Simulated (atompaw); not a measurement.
**A PAW (atompaw) potential for Cu, from input to tests**

Aim: build the potential from the settings below, then test how well it stands in for the atom: scattering, ghost states and the plane-wave cutoff that it needs.

The numbers are computed with atompaw 4.2.0.5 (LDA (PW92), scalar-relativistic, spin-unpolarised reference atom).

## 1. Settings

Typed settings, in words:

```json
{
 "element": "copper (Cu, Z = 29)",
 "type": "PAW",
 "frozen core": "[Ne] 3s2",
 "valence charge": "17",
 "reference configuration": "3p6 3d10 4s1 4p0",
 "partial waves": "4s (bound): rc 2.15 bohr; 4s channel at 1.5 Ry: rc 2.15 bohr; 3p (bound): rc 0.80 bohr; 4p (bound, empty): rc 2.15 bohr; 3d (bound): rc 1.35 bohr; 3d channel at 3.55 Ry: rc 1.35 bohr",
 "local potential": "bessel scheme, radius 1.50 bohr",
 "core correction": "smooth core density matched at 1.80 bohr",
 "augmentation charge": "sinc compensation charge, radius 1.80 bohr; PAW radius 2.15 bohr; waves and projectors: custom polynom vanderbiltortho"
}
```

The nodes and maxima of the atom's own shells, from an earlier all-electron run, set the scale for the radii.

All-electron outer shells of the reference configuration (LDA (PW92), scalar-relativistic, ld1.x):

```json
{"shell": "2p", "level (eV)": "-916.43", "outermost node (bohr)": "–", "outermost maximum (bohr)": "0.16"}
{"shell": "3s", "level (eV)": "-114.15", "outermost node (bohr)": "0.29", "outermost maximum (bohr)": "0.61"}
{"shell": "3p", "level (eV)": "-72.03", "outermost node (bohr)": "0.26", "outermost maximum (bohr)": "0.62"}
{"shell": "3d", "level (eV)": "-5.32", "outermost node (bohr)": "–", "outermost maximum (bohr)": "0.60"}
{"shell": "4s", "level (eV)": "-4.86", "outermost node (bohr)": "0.89", "outermost maximum (bohr)": "2.24"}
{"shell": "4p", "level (eV)": "-0.78", "outermost node (bohr)": "0.98", "outermost maximum (bohr)": "3.52"}
```

## 2. Generating the potential

Cu.input reads:

```
Cu 29
LDA-PW scalarrelativistic loggrid 1500 logderivrange -7 5 301
4 4 3 0 0 0
4 0 1
4 1 0
0 0 0
c
c
c
v
c
v
v
v
2
2.15 1.80 1.50 1.80
y
1.5
n
n
y
3.55
n
custom polynom vanderbiltortho sinc
bessel
2.15
2.15
0.80
2.15
1.35
1.35
PWSCFOUT
UPFDX 0.0125d0 UPFXMIN -7.d0 UPFZMESH 29.d0
END
```

On the command line:

```bash
$ atompaw < Cu.input > Cu.log
```

The output, the file Cu (summary file):

```text
 Completed calculations for Cu (AE)

 Exchange-correlation type: LDA, Perdew-Wang correlation

 Radial integration grid is logarithmic 
 r0 =   2.8831811E-04 h =   8.3612251E-03   n =      1500 rmax =   8.0000000E+01

 Scalar relativistic calculation

 AEatom converged in  37 iterations
   nz     =  29.00
   delta  =       5.538556858399E-17

 All Electron Orbital energies:         
  n  l      occupancy      energy
  1  0      2.0000000E+00 -6.4923992E+02
  2  0      2.0000000E+00 -7.7937446E+01
  3  0      2.0000000E+00 -8.3899106E+00
  4  0      1.0000000E+00 -3.5708831E-01
  2  1      6.0000000E+00 -6.7356052E+01
  3  1      6.0000000E+00 -5.2942764E+00
  4  1      0.0000000E+00 -5.7479403E-02
  3  2      1.0000000E+01 -3.9134668E-01

 Total energy
   Total                    :    -3304.52699364493401

 ---
 Completed calculations for Cu (SC)

 Exchange-correlation type: LDA, Perdew-Wang correlation

 Radial integration grid is logarithmic 
 r0 =   2.8831811E-04 h =   8.3612251E-03   n =      1500 rmax =   8.0000000E+01

 Scalar relativistic calculation

 SCatom converged in   3 iterations
   nz     =  29.00
   delta  =       5.457644689045E-17

 Valence Electron Orbital energies:         
  n  l      occupancy      energy
   4  0      1.0000000E+00 -3.5708831E-01
   3  1      6.0000000E+00 -5.2942764E+00
   4  1      0.0000000E+00 -5.7479402E-02
   3  2      1.0000000E+01 -3.9134668E-01

 Total energy
   Total                    :    -3304.52699365370972
   Valence                  :     -392.77446424739583

 PAW parameters: 
       lmax =            2
         rc =    2.1594369118301051     
        irc =         1068
   rc_shape =    1.8116465797100556     
    rc_vloc =    1.5072051654340812     
    rc_core =    1.8116465797100556     
   Vloc: truncated form - Vps(r)=A.sin(qr)/r for r<rc
   Projector type: polynomial pseudization + Vanderbilt ortho.
   Sinc^2 compensation charge shape zeroed at   1.8116E+00

 Number of basis functions     6
 No.   n  nodes  l      Energy         Cp coeff         Occ
  1    4    3    0   -0.3570883E+00  0.2343562E+03  0.1000000E+01
  2  999    4    0    0.1500000E+01  0.7640603E+01  0.0000000E+00
  3    3    1    1   -0.5294276E+01 -0.1069332E+00  0.6000000E+01
  4    4    2    1   -0.5747940E-01  0.2200540E+02  0.0000000E+00
  5    3    0    2   -0.3913467E+00 -0.3757936E+01  0.1000000E+02
  6  999    1    2    0.3550000E+01 -0.2016549E+02  0.0000000E+00

 Eigenvalues of overlap operator (in the basis of projectors):
    1        6.29006802E-02
    2        6.12703994E-01
    3        3.04686723E+00
    4        9.00195075E+01
    5        1.55744080E+02
    6        2.75182203E+02

 Orbital leakage outside PAW augmentation regions
   orb  is_core?  %out_of_sphere
   1 0    T           0.00
   2 0    T          -0.00
   3 0    T           0.03
   4 0    F          70.30
   2 1    T           0.00
   3 1    F           0.14
   4 1    F          92.57
   3 2    F           6.95

 Summary of PAW energies
   Total valence energy     :   -392.77445485575549
   Smooth energy            :     93.28918040293100
   One center               :   -486.06363525868647
   Smooth kinetic           :    107.07425088581937
   Vloc energy              :      3.01161084936867
   Smooth exch-corr         :    -19.27761496284866
   One-center xc            :   -110.52577398342011
```

Wall time 12 s (1 thread of Intel Xeon Platinum 8259CL at 2.50GHz, shared host).

Partial waves on a coarse radial grid (AE all-electron, PS pseudo):

```csv
r (bohr),4p AE,4p PS
0.083,0.0703,0.0005
0.165,0.0697,0.0021
0.248,0.0059,0.0048
0.331,-0.0641,0.0086
0.413,-0.1130,0.0137
0.496,-0.1367,0.0202
0.579,-0.1378,0.0281
0.662,-0.1225,0.0376
0.744,-0.0968,0.0486
0.827,-0.0645,0.0614
0.910,-0.0289,0.0759
0.992,0.0075,0.0918
1.075,0.0440,0.1095
1.158,0.0796,0.1285
1.240,0.1132,0.1485
1.323,0.1453,0.1696
1.406,0.1755,0.1913
1.488,0.2033,0.2130
1.571,0.2294,0.2349
1.654,0.2536,0.2564
1.737,0.2759,0.2771
1.819,0.2962,0.2966
1.902,0.3150,0.3151
1.985,0.3322,0.3323
2.067,0.3478,0.3478
2.150,0.3621,0.3621
```

## 3. Scattering by logarithmic derivatives

Taken from the files of the generation run. The phase is arctan(r·u′/u) with u = r·R, unwrapped, with energies in Ry. A pole is an energy at which the radial function vanishes at the test radius. The pseudo phase is shifted by a multiple of π to meet the all-electron one at the reference energy. Levels narrower than the energy grid can be missing from the poles. The last column is the largest difference on the grid between −1 and +1 Ry.

```tsv
channel	radius (bohr)	reference (Ry)	poles AE	poles PS	window around the reference with phases within 0.05 rad (Ry)	largest difference near zero (rad)
s	2.16	-0.36	2.83	2.28, 2.87	below 2.3	0.000
p	2.16	-0.06	-5.26, 4.14	-5.26, 3.87	the whole range	0.009
d	2.16	-0.39	-0.17	-0.17	the whole range	0.001
```

Phases (rad) along the scan:

```csv
E (Ry),p AE,p PS,s AE,s PS
-7.00,1.385,1.384,1.384,1.381
-6.52,1.375,1.375,1.375,1.373
-6.04,1.362,1.361,1.365,1.364
-5.56,1.322,1.321,1.355,1.353
-5.08,-1.736,-1.737,1.342,1.341
-4.60,-1.779,-1.780,1.327,1.326
-4.12,-1.799,-1.799,1.308,1.308
-3.64,-1.817,-1.818,1.286,1.285
-3.16,-1.838,-1.839,1.257,1.256
-2.68,-1.864,-1.865,1.218,1.217
-2.20,-1.896,-1.897,1.162,1.162
-1.72,-1.939,-1.940,1.077,1.077
-1.24,-2.000,-2.001,0.930,0.930
-0.76,-2.094,-2.094,0.633,0.633
-0.28,-2.255,-2.255,-0.001,-0.001
0.20,-2.574,-2.574,-0.750,-0.751
0.68,-3.200,-3.205,-1.142,-1.142
1.16,-3.883,-3.895,-1.328,-1.328
1.64,-4.253,-4.266,-1.433,-1.433
2.12,-4.438,-4.451,-1.501,-1.502
2.60,-4.544,-4.559,-1.551,-4.689
3.08,-4.614,-4.630,-1.591,-4.729
3.56,-4.665,-4.683,-1.625,-4.763
4.04,-4.705,-4.727,-1.658,-4.794
4.52,-4.739,-4.766,-1.690,-4.825
5.00,-4.770,-4.804,-1.726,-4.858
```

## 4. Cutoff and ghost test in a Bessel basis

This step uses the generator's waves and projectors in a separate script. Basis: spherical Bessel functions vanishing at 20 bohr, q² up to the cutoff; potential fixed at the reference.

All-electron valence levels (Ry): 4s -0.3571, 3p -5.2943, 4p -0.0575, 3d -0.3913. The lowest levels of each channel (Ry) by cutoff; the last column sums, over occupied levels, occupation times the distance from the level at 400 Ry. A positive value at high cutoff is not a bound level.

```csv
cutoff (Ry),s #1,p #1,p #2,d #1,f #1,Σ f·Δε (mRy)
8,-0.3558,-0.0569,0.0549,0.0656,0.1135,35994.7
15,-0.3570,-0.0574,0.0548,0.0654,0.1135,35989.0
21,-0.3571,-0.6204,-0.0573,0.0646,0.1135,32602.8
35,-0.3571,-4.3190,-0.0574,-0.3003,0.1135,6762.2
50,-0.3571,-5.0512,-0.0574,-0.3878,0.1135,1493.6
60,-0.3571,-5.2000,-0.0574,-0.3887,0.1135,592.6
90,-0.3571,-5.2914,-0.0574,-0.3910,0.1135,21.0
100,-0.3571,-5.2932,-0.0574,-0.3912,0.1135,8.2
120,-0.3571,-5.2934,-0.0574,-0.3912,0.1135,7.1
160,-0.3571,-5.2940,-0.0574,-0.3913,0.1135,1.9
180,-0.3571,-5.2942,-0.0574,-0.3913,0.1135,0.9
230,-0.3571,-5.2942,-0.0574,-0.3913,0.1135,0.2
400,-0.3571,-5.2943,-0.0574,-0.3913,0.1135,0.0
```

The sum stays within 10 mRy from 100 Ry and within 1 mRy from 180 Ry. The sum leaves out empty levels, which can need more. Ghost test: no level below the all-electron spectrum of its channel (s, p, d, f tested).

## 5. What came out

```
                                                quantity                             value
               cutoffs for 10 and 1 mRy, occupied levels                 100 Ry and 180 Ry
                                            bound ghosts                        none found
largest phase difference near zero energy, channels read                         0.009 rad
         lowest eigenvalue of the overlap (Bessel basis)                         0.108 (s)
        share of valence orbitals outside the PAW sphere  4s 70 %, 3p 0 %, 4p 93 %, 3d 7 %
                                                UPF file                           written
```

What this shows: The potential is hard: the looser tolerance needs 100 Ry. The slowest occupied level is 3p: taken alone it needs 110 Ry to come within 1 mRy, against 90 Ry for 3d. No bound ghost shows below the valence levels. Near zero energy the phases of the channels with partial waves agree within 0.009 rad. All of this concerns the isolated atom, not yet a solid.
